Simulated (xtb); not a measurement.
# C2H8ClNSi (SMILES CCN[SiH2]Cl) at GFN2-xTB

We compute a structure relaxation of C2H8ClNSi. 

Program for the calculation: xtb 6.7.1 later snapshot.

1 further run of the same task is left out (set aside as unsound or not needed).

## (1) The structure to begin with

The species is C2H8ClNSi (13 atoms), meant as a singlet with charge 0. SMILES: `CCN[SiH2]Cl`. The shape is that of a PBE0-D4/def2-TZVP optimisation. This is one conformer, not always the lowest. The run starts from this shape.

Bond lengths: C1–C2 1.519 Å, C2–N3 1.453 Å, N3–Si4 1.696 Å, Si4–Cl5 2.077 Å, C1–H6 1.094 Å, C1–H7 1.093 Å, C1–H8 1.092 Å, C2–H9 1.095 Å, C2–H10 1.096 Å, N3–H11 1.009 Å, Si4–H12 1.479 Å, Si4–H13 1.480 Å. Some angles: C1–C2–N3 113.9°, C2–N3–Si4 124.5°, N3–Si4–Cl5 115.2°, C1–C2–H9 109.7°, C1–C2–H10 109.9°, N3–C2–H9 107.7°, N3–C2–H10 109.3°, C2–C1–H6 110.8°, C2–C1–H7 110.8°, C2–C1–H8 110.9°.

## (2) A structure relaxation at GFN2-xTB

Input file xcontrol:

```
$chrg 0
$spin 0
$end
```

Input file input.xyz:

```xyz
13
C2H8ClNSi
C     -0.399600    -0.157500     1.707900
C      0.420100     0.626800     0.698300
N     -0.171000     0.676200    -0.627800
Si     0.227100    -0.376300    -1.897000
Cl    -0.428300    -2.333400    -1.662600
H     -1.393300     0.283100     1.827800
H      0.085900    -0.156400     2.687200
H     -0.527800    -1.192500     1.384600
H      1.415200     0.180500     0.603100
H      0.580300     1.648500     1.061000
H     -1.076700     1.120700    -0.648000
H     -0.411700     0.126100    -3.132600
H      1.700200    -0.480500    -1.986900
```

Launch:

```console
$ xtb input.xyz --opt vtight --input xcontrol --parallel 1 > xtb.out 2> xtb.err
```

The program printed:

```text
* xtb version 6.7.1
[...]
          :  # basis functions                  40          :
[...]
          :  # electrons                        32          :
[...]
          :  Hamiltonian                  GFN2-xTB          :
[...]
          :  net charge                          0          :
          :  unpaired electrons                  0          :
[...]
   *** convergence criteria satisfied after 15 iterations ***
[...]
   *** GEOMETRY OPTIMIZATION CONVERGED AFTER 15 ITERATIONS ***
[...]
   *** convergence criteria satisfied after 3 iterations ***
[...]
         ::                     SUMMARY                     ::
         :::::::::::::::::::::::::::::::::::::::::::::::::::::
         :: total energy             -17.633638480319 Eh    ::
         :: gradient norm              0.000026062489 Eh/a0 ::
         :: HOMO-LUMO gap              5.367473493948 eV    ::
         ::.................................................::
         :: SCC energy               -17.805283131966 Eh    ::
         :: -> isotropic ES            0.029309713488 Eh    ::
         :: -> anisotropic ES          0.004278009805 Eh    ::
         :: -> anisotropic XC          0.007120249947 Eh    ::
         :: -> dispersion             -0.008563541552 Eh    ::
         :: repulsion energy           0.171644651647 Eh    ::
         :: add. restraining           0.000000000000 Eh    ::
         :: total charge              -0.000000000000 e     ::
         :::::::::::::::::::::::::::::::::::::::::::::::::::::
[...]
        16        2.0000           -0.3794496             -10.3253 (HOMO)
        17                         -0.1821986              -4.9579 (LUMO)
[...]
     #   Z          covCN         q      C6AA      α(0)
     1   6          3.751    -0.113    22.729     6.799
     2   6          3.759     0.018    20.322     6.427
     3   7          2.590    -0.329    28.473     7.925
     4  14          3.493     0.510   100.593    19.423
     5  17          0.804    -0.271   107.676    15.874
     6   1          0.925     0.037     2.486     2.466
     7   1          0.925     0.041     2.440     2.443
     8   1          0.925     0.046     2.370     2.407
     9   1          0.924     0.032     2.558     2.501
    10   1          0.924     0.030     2.583     2.513
    11   1          0.861     0.151     1.393     1.849
    12   1          0.920    -0.083     4.991     3.494
    13   1          0.920    -0.070     4.605     3.356
[...]
     #   Z sym  total        # sym  WBO       # sym  WBO       # sym  WBO
 ---------------------------------------------------------------------------
     1   6      3.996 --     2      1.009     8      0.987     6      0.987
                             7      0.985
     2   6      3.982 --     3      1.024     1      1.009     9      0.981
                            10      0.973
     3   7      3.274 --     4      1.141     2      1.024    11      0.959
     4  14      3.967 --     3      1.141     5      1.050    13      0.882
                            12      0.879
     5  17      1.180 --     4      1.050
     6   1      0.999 --     1      0.987
     7   1      0.998 --     1      0.985
     8   1      0.998 --     1      0.987
     9   1      0.999 --     2      0.981
    10   1      0.999 --     2      0.973
[...]
molecular dipole:
                 x           y           z       tot (Debye)
 q only:        0.154       0.802       0.137
   full:        0.038       0.828       0.245       2.197
molecular quadrupole (traceless):
[...]
          | TOTAL ENERGY              -17.633638480319 Eh   |
          | GRADIENT NORM               0.000026062489 Eh/α |
          | HOMO-LUMO GAP               5.367473493948 eV   |
           -------------------------------------------------
[...]
```

Standard error:

```text
normal termination of xtb
```

It took 0.18 s on 1 thread of Arm Neoverse N1, shared host.

Step by step:

| step | energy from the first frame kept (eV) |
| --- | --- |
| 0 | 0.0000 |
| 1 | -0.0358 |
| 2 | -0.0404 |
| 3 | -0.0413 |
| 4 | -0.0418 |
| 5 | -0.0422 |
| 6 | -0.0426 |
| 7 | -0.0428 |
| 8 | -0.0429 |
| 9 | -0.0429 |
| 10 | -0.0429 |
| 11 | -0.0430 |
| 12 | -0.0430 |
| 13 | -0.0430 |
| 14 | -0.0430 |

After the run. Bond lengths: C1–C2 1.527 Å, C2–N3 1.447 Å, N3–Si4 1.712 Å, Si4–Cl5 2.033 Å, C1–H6 1.088 Å, C1–H7 1.087 Å, C1–H8 1.087 Å, C2–H9 1.092 Å, C2–H10 1.096 Å, N3–H11 1.009 Å, Si4–H12 1.455 Å, Si4–H13 1.457 Å. Some angles: C1–C2–N3 113.0°, C2–N3–Si4 125.0°, N3–Si4–Cl5 115.3°, C1–C2–H9 109.6°, C1–C2–H10 109.6°, N3–C2–H9 107.8°, N3–C2–H10 108.7°, C2–C1–H6 110.4°, C2–C1–H7 110.3°, C2–C1–H8 110.1°.

## (3) What came out

At GFN2-xTB:

```
                      quantity          value
       total energy at the end   -17.63364 Eh
                 dipole moment         2.20 D
                   HOMO energy      -10.33 eV
                   LUMO energy       -4.96 eV
                 HOMO–LUMO gap        5.37 eV
             dispersion energy  -22.48 kJ/mol
mean polarisability (D4 model)     77.5 bohr³
```

**Reading.** At the final geometry: Bond lengths: C1–C2 1.527 Å, C2–N3 1.447 Å, N3–Si4 1.712 Å, Si4–Cl5 2.033 Å, C1–H6 1.088 Å, C1–H7 1.087 Å, C1–H8 1.087 Å, C2–H9 1.092 Å, C2–H10 1.096 Å, N3–H11 1.009 Å, Si4–H12 1.455 Å, Si4–H13 1.457 Å. Some angles: C1–C2–N3 113.0°, C2–N3–Si4 125.0°, N3–Si4–Cl5 115.3°, C1–C2–H9 109.6°, C1–C2–H10 109.6°, N3–C2–H9 107.8°, N3–C2–H10 108.7°, C2–C1–H6 110.4°, C2–C1–H7 110.3°, C2–C1–H8 110.1°. The optimisation took 15 steps and changed the energy by -0.043 eV.
